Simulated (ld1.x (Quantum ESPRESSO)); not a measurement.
# Pseudopotential generation for Tb: PAW, PBE, part 2 of 2

Task: generate the file, and judge it by its errors in other configurations, its logarithmic derivatives, its ghosts and its cutoff.

ld1.x (Quantum ESPRESSO) 7.5; PBE, scalar-relativistic. The steps go on from the part before.

### 3 Testing the new file in other configurations

Contents of Tb.test.in:

```
 &input
   title='Tb', zed=65., rel=1, dft='PBE', iswitch=2,
   config='[Xe] 4f9 5d0 6s2 6p0'
 /
 &test
   file_pseudo='Tb.UPF', nconf=8,
   configts(1)='4f9 5s2 5p6 5d0 6s2 6p0',
   configts(2)='4f9 5s2 5p6 5d0 6s1 6p0',
   configts(3)='4f9 5s2 5p6 5d0 6s0 6p0',
   configts(4)='4f8 5s2 5p6 5d0 6s0 6p0',
   configts(5)='4f9 5s1 5p6 5d0 6s2 6p0',
   configts(6)='4f8 5s2 5p6 5d1 6s1 6p0',
   configts(7)='4f9 5s2 5p6 5d1 6s0 6p0',
   configts(8)='4f8 5s2 5p6 5d0 6s2 6p0'
 /
```

On the command line:

```sh
ld1.x < Tb.test.in > Tb.test.out
```

Tb.test.out, the pseudopotential blocks:

```text
     ---------------------- Testing the pseudopotential ----------------------

     Tb
     scalar relativistic calculation

     atomic number is 65.00   valence charge is 19.00
     dft =SLA  PW   PBX  PBC   lsd =0 sic =0 latt =0  beta=0.20 tr2=1.0E-14
     mesh =1263 r(mesh) =  99.54529 xmin = -7.00 dx = 0.01250

     n l     nl             e AE (Ry)        e PS (Ry)    De AE-PS (Ry)
     4 3     4F   1( 9.00)       -0.22265       -0.22270        0.00006
     1 0     5S   1( 2.00)       -3.48997       -3.49009        0.00012
     2 1     5P   1( 6.00)       -1.82491       -1.82501        0.00010
     3 2     5D   1( 0.00)       -0.09556       -0.09560        0.00005
     2 0     6S   1( 2.00)       -0.27228       -0.27231        0.00003
     3 1     6P   1( 0.00)       -0.08613       -0.08616        0.00003

     eps = 6.4E-15  iter = 11

     Etot =  -23417.890058 Ry,  -11708.945029 Ha, -318616.625721 eV
     Etotps =  -728.466355 Ry,    -364.233177 Ha,   -9911.289671 eV

     Ekin =     492.776507 Ry,     246.388253 Ha,    6704.565931 eV
     Encl =    -953.929836 Ry,    -476.964918 Ha,  -12978.876609 eV
     Ehrt =     244.432080 Ry,     122.216040 Ha,    3325.667870 eV
     Ecxc =    -511.745106 Ry,    -255.872553 Ha,   -6962.646863 eV
     (Ecc =    -101.687881 Ry,     -50.843940 Ha,   -1383.534101 eV)

     ---------------------- End of pseudopotential test ----------------------

     ---------------------- Testing the pseudopotential ----------------------

     Tb
     [...]
     n l     nl             e AE (Ry)        e PS (Ry)    De AE-PS (Ry)
     4 3     4F   1( 9.00)       -0.68946       -0.69009        0.00064
     1 0     5S   1( 2.00)       -3.96157       -3.96087       -0.00069
     2 1     5P   1( 6.00)       -2.29533       -2.29501       -0.00031
     3 2     5D   1( 0.00)       -0.51132       -0.51206        0.00074
     2 0     6S   1( 1.00)       -0.64230       -0.64224       -0.00005
     3 1     6P   1( 0.00)       -0.39677       -0.39674       -0.00003

     eps = 7.2E-15  iter = 12

     Etot =  -23417.437082 Ry,  -11708.718541 Ha, -318610.462666 eV
     Etotps =  -728.013187 Ry,    -364.006593 Ha,   -9905.124010 eV
     dEtot_ae =       0.452976 Ry
     dEtot_ps =       0.453168 Ry,   Delta E=      -0.000192 Ry

     [...]
     ---------------------- End of pseudopotential test ----------------------

     ---------------------- Testing the pseudopotential ----------------------

     Tb
     [...]
     n l     nl             e AE (Ry)        e PS (Ry)    De AE-PS (Ry)
     4 3     4F   1( 9.00)       -1.23653       -1.23815        0.00162
     1 0     5S   1( 2.00)       -4.51437       -4.51272       -0.00165
     2 1     5P   1( 6.00)       -2.84375       -2.84296       -0.00078
     3 2     5D   1( 0.00)       -0.99868       -1.00104        0.00236
     2 0     6S   1( 0.00)       -1.05344       -1.05323       -0.00021
     3 1     6P   1( 0.00)       -0.73916       -0.73898       -0.00018

     eps = 9.0E-15  iter = 13

     Etot =  -23416.590081 Ry,  -11708.295041 Ha, -318598.938634 eV
     Etotps =  -727.165996 Ry,    -363.582998 Ha,   -9893.597391 eV
     dEtot_ae =       1.299977 Ry
     dEtot_ps =       1.300359 Ry,   Delta E=      -0.000382 Ry

     [...]
     ---------------------- End of pseudopotential test ----------------------

     ---------------------- Testing the pseudopotential ----------------------

     Tb
     [...]
     n l     nl             e AE (Ry)        e PS (Ry)    De AE-PS (Ry)
     4 3     4F   1( 8.00)       -2.51531       -2.48490       -0.03041  !
     1 0     5S   1( 2.00)       -5.62160       -5.64334        0.02174  !
     2 1     5P   1( 6.00)       -3.87641       -3.88380        0.00740  !
     3 2     5D   1( 0.00)       -1.82132       -1.79040       -0.03093  !
     2 0     6S   1( 0.00)       -1.67715       -1.70120        0.02404  !
     3 1     6P   1( 0.00)       -1.27135       -1.27408        0.00274

     eps = 3.8E-15  iter = 22

     Etot =  -23414.730380 Ry,  -11707.365190 Ha, -318573.636102 eV
     Etotps =  -725.317936 Ry,    -362.658968 Ha,   -9868.453251 eV
     dEtot_ae =       3.159679 Ry
     dEtot_ps =       3.148419 Ry,   Delta E=       0.011260 Ry

     [...]
     ---------------------- End of pseudopotential test ----------------------

     ---------------------- Testing the pseudopotential ----------------------

     Tb
     [...]
     n l     nl             e AE (Ry)        e PS (Ry)    De AE-PS (Ry)
     4 3     4F   1( 9.00)       -1.12007       -1.12965        0.00959  !
     1 0     5S   1( 1.00)       -4.36382       -4.35880       -0.00502  !
     2 1     5P   1( 6.00)       -2.65281       -2.64994       -0.00287
     3 2     5D   1( 0.00)       -0.72211       -0.72135       -0.00077
     2 0     6S   1( 2.00)       -0.75885       -0.75873       -0.00012
     3 1     6P   1( 0.00)       -0.46987       -0.46952       -0.00035

     eps = 9.9E-15  iter = 20

     Etot =  -23413.977950 Ry,  -11706.988975 Ha, -318563.398776 eV
     Etotps =  -724.554838 Ry,    -362.277419 Ha,   -9858.070782 eV
     dEtot_ae =       3.912108 Ry
     dEtot_ps =       3.911516 Ry,   Delta E=       0.000592 Ry

     [...]
     ---------------------- End of pseudopotential test ----------------------

     ---------------------- Testing the pseudopotential ----------------------

     Tb
     [...]
     n l     nl             e AE (Ry)        e PS (Ry)    De AE-PS (Ry)
     4 3     4F   1( 8.00)       -1.12924       -1.10739       -0.02185  !
     1 0     5S   1( 2.00)       -4.23899       -4.24667        0.00769  !
     2 1     5P   1( 6.00)       -2.51973       -2.51700       -0.00273
     3 2     5D   1( 1.00)       -0.61295       -0.62543        0.01248  !
     2 0     6S   1( 1.00)       -0.69123       -0.69074       -0.00049
     3 1     6P   1( 0.00)       -0.42439       -0.42233       -0.00206

     eps = 4.3E-15  iter = 27

     Etot =  -23417.093047 Ry,  -11708.546524 Ha, -318605.781834 eV
     Etotps =  -727.686025 Ry,    -363.843013 Ha,   -9900.672752 eV
     dEtot_ae =       0.797011 Ry
     dEtot_ps =       0.780329 Ry,   Delta E=       0.016682 Ry

     [...]
     ---------------------- End of pseudopotential test ----------------------

     ---------------------- Testing the pseudopotential ----------------------

     Tb
     [...]
     n l     nl             e AE (Ry)        e PS (Ry)    De AE-PS (Ry)
     4 3     4F   1( 9.00)       -0.56756       -0.56192       -0.00564  !
     1 0     5S   1( 2.00)       -3.83185       -3.81211       -0.01975  !
     2 1     5P   1( 6.00)       -2.17349       -2.15474       -0.01875  !
     3 2     5D   1( 1.00)       -0.43214       -0.44392        0.01178  !
     2 0     6S   1( 0.00)       -0.58770       -0.58003       -0.00768  !
     3 1     6P   1( 0.00)       -0.35860       -0.35341       -0.00519  !

     eps = 9.0E-15  iter = 21

     Etot =  -23417.293439 Ry,  -11708.646719 Ha, -318608.508297 eV
     Etotps =  -727.880861 Ry,    -363.940430 Ha,   -9903.323622 eV
     dEtot_ae =       0.596620 Ry
     dEtot_ps =       0.585494 Ry,   Delta E=       0.011126 Ry

     [...]
     ---------------------- End of pseudopotential test ----------------------

     ---------------------- Testing the pseudopotential ----------------------

     Tb
     [...]
     n l     nl             e AE (Ry)        e PS (Ry)    De AE-PS (Ry)
     4 3     4F   1( 8.00)       -1.29901       -1.14826       -0.15076  !
     1 0     5S   1( 2.00)       -4.40931       -4.44275        0.03344  !
     2 1     5P   1( 6.00)       -2.67751       -2.67484       -0.00267
     3 2     5D   1( 0.00)       -0.72104       -0.66051       -0.06053  !
     2 0     6S   1( 2.00)       -0.75870       -0.76419        0.00549  !
     3 1     6P   1( 0.00)       -0.47078       -0.46712       -0.00366

     eps = 8.1E-15  iter = 26

     Etot =  -23417.151455 Ry,  -11708.575728 Ha, -318606.576513 eV
     Etotps =  -727.765175 Ry,    -363.882587 Ha,   -9901.749632 eV
     dEtot_ae =       0.738603 Ry
     dEtot_ps =       0.701180 Ry,   Delta E=       0.037423 Ry

     [...]
     ---------------------- End of pseudopotential test ----------------------
```

Energies count from the reference configuration 4f9 5s2 5p6 5d0 6s2 6p0; the error is all-electron less pseudo.

```tsv
valence configuration	charge	ΔE all-electron (eV)	error AE − PS (meV)
4f9 5s2 5p6 5d0 6s1 6p0	+1	6.163	-2.6
4f9 5s2 5p6 5d0 6s0 6p0	+2	17.687	-5.2
4f8 5s2 5p6 5d0 6s0 6p0	+3	42.990	+153
4f9 5s1 5p6 5d0 6s2 6p0	+1	53.227	+8.1
4f8 5s2 5p6 5d1 6s1 6p0	+1	10.844	+227
4f9 5s2 5p6 5d1 6s0 6p0	+1	8.117	+151
4f8 5s2 5p6 5d0 6s2 6p0	+1	10.049	+509
```

### 4 Logarithmic derivatives

Taken from the files of the generation run. The phase is arctan(r·u′/u) with u = r·R, unwrapped, with energies in Ry. A pole is an energy at which the radial function vanishes at the test radius. The pseudo phase is shifted by a multiple of π to meet the all-electron one at the reference energy. Levels narrower than the energy grid can be missing from the poles. The last column is the largest difference on the grid between −1 and +1 Ry.

| channel | radius (bohr) | reference (Ry) | poles AE | poles PS | window around the reference with phases within 0.05 rad (Ry) | largest difference near zero (rad) |
| --- | --- | --- | --- | --- | --- | --- |
| s | 3.88 | -0.27 | -3.49, 0.62, 4.66 | -3.49, 0.62, 2.29, 4.76 | below 1.9 | 0.001 |
| p | 3.88 | -0.09 | -1.81, 1.41 | -1.81, 1.41 | the whole range | 0.000 |
| d | 3.88 | -0.10 | 0.20, 2.92 | 0.20, 2.67 | below 2.9 | 0.002 |
| f | 3.88 | -0.22 | -0.21, 2.03 | -0.21, 2.03 | the whole range | 0.000 |

Phases (rad) along the scan:

```csv
E (Ry),d AE,d PS,s AE,s PS
-5.00,1.455,1.455,1.449,1.449
-4.48,1.448,1.448,1.441,1.441
-3.96,1.440,1.440,1.431,1.431
-3.44,1.431,1.430,-1.711,-1.711
-2.92,1.418,1.418,-1.736,-1.736
-2.40,1.402,1.401,-1.759,-1.759
-1.88,1.379,1.378,-1.793,-1.793
-1.36,1.342,1.341,-1.855,-1.855
-0.84,1.266,1.265,-2.019,-2.019
-0.32,0.893,0.892,-3.223,-3.223
0.20,-1.575,-1.576,-4.544,-4.544
0.72,-1.880,-1.881,-4.737,-4.737
1.24,-2.826,-2.827,-4.847,-4.850
1.76,-4.375,-4.387,-5.010,-5.036
2.28,-4.606,-4.626,-5.769,-7.801
2.80,-4.697,-4.738,-7.437,-10.406
3.32,-4.761,-4.895,-7.694,-10.810
3.84,-4.831,-7.016,-7.782,-10.912
4.36,-4.966,-7.721,-7.832,-10.965
4.88,-5.737,-7.812,-7.869,-11.004
```

### 5 Cutoff and ghost test in a Bessel basis

This step uses the generator's waves and projectors in a separate script. Basis: spherical Bessel functions vanishing at 20 bohr, q² up to the cutoff; potential fixed at the reference.

All-electron valence levels (Ry): 5s -3.4900, 6s -0.2723, 5p -1.8249, 6p -0.0861, 5d -0.0956, 4f -0.2226. The lowest levels of each channel (Ry) by cutoff; the last column sums, over occupied levels, occupation times the distance from the level at 400 Ry. A positive value at high cutoff is not a bound level.

```csv
cutoff (Ry),s #1,s #2,p #1,p #2,d #1,f #1,Σ f·Δε (mRy)
8,-3.4399,-0.2672,-1.6892,-0.0760,-0.0954,0.0938,3773.2
15,-3.4881,-0.2721,-1.8200,-0.0852,-0.0956,0.0938,2882.3
21,-3.4898,-0.2722,-1.8246,-0.0859,-0.0956,0.0938,2851.0
35,-3.4899,-0.2723,-1.8249,-0.0861,-0.0956,0.0935,2846.6
50,-3.4899,-0.2723,-1.8249,-0.0861,-0.0956,-0.1081,1031.6
60,-3.4899,-0.2723,-1.8249,-0.0861,-0.0956,-0.1817,369.5
90,-3.4899,-0.2723,-1.8249,-0.0861,-0.0956,-0.2213,13.0
110,-3.4899,-0.2723,-1.8249,-0.0861,-0.0956,-0.2218,8.6
120,-3.4899,-0.2723,-1.8249,-0.0861,-0.0956,-0.2222,4.4
160,-3.4899,-0.2723,-1.8249,-0.0861,-0.0956,-0.2225,1.4
180,-3.4899,-0.2723,-1.8249,-0.0861,-0.0956,-0.2226,0.8
230,-3.4899,-0.2723,-1.8249,-0.0861,-0.0956,-0.2227,0.3
400,-3.4899,-0.2723,-1.8249,-0.0861,-0.0956,-0.2227,0.0
```

The sum stays within 10 mRy from 110 Ry and within 1 mRy from 180 Ry. The sum leaves out empty levels, which can need more. Ghost test: no level below the all-electron spectrum of its channel (s, p, d, f tested).

### 6 Results

The summary covers parts 1 to 2.

| quantity | value |
| --- | --- |
| cutoffs for 10 and 1 mRy, occupied levels | 110 Ry and 180 Ry |
| bound ghosts | none found |
| largest test error (AE − PS) | +509 meV, for 4f8 5s2 5p6 5d0 6s2 6p0 |
| largest phase difference near zero energy, channels read | 0.002 rad |
| lowest eigenvalue of the overlap (Bessel basis) | 0.088 (p) |

What this shows: By total energies transferability is poor: the largest error is 509 meV on 10.0 eV, for 4f8 5s2 5p6 5d0 6s2 6p0. It counts as hard, with 110 Ry needed at the looser tolerance. The slowest occupied level is 4f: taken alone it needs 110 Ry to come within 1 mRy, against 21 Ry for 5p. The Bessel-basis test finds no level below the valence levels. Near zero energy the phases of the channels with partial waves agree within 0.002 rad.

Timing: the run behind this took 2.6 s (wall time) on one thread of Arm Neoverse V2. The machine was shared with other jobs, which can slow a run.
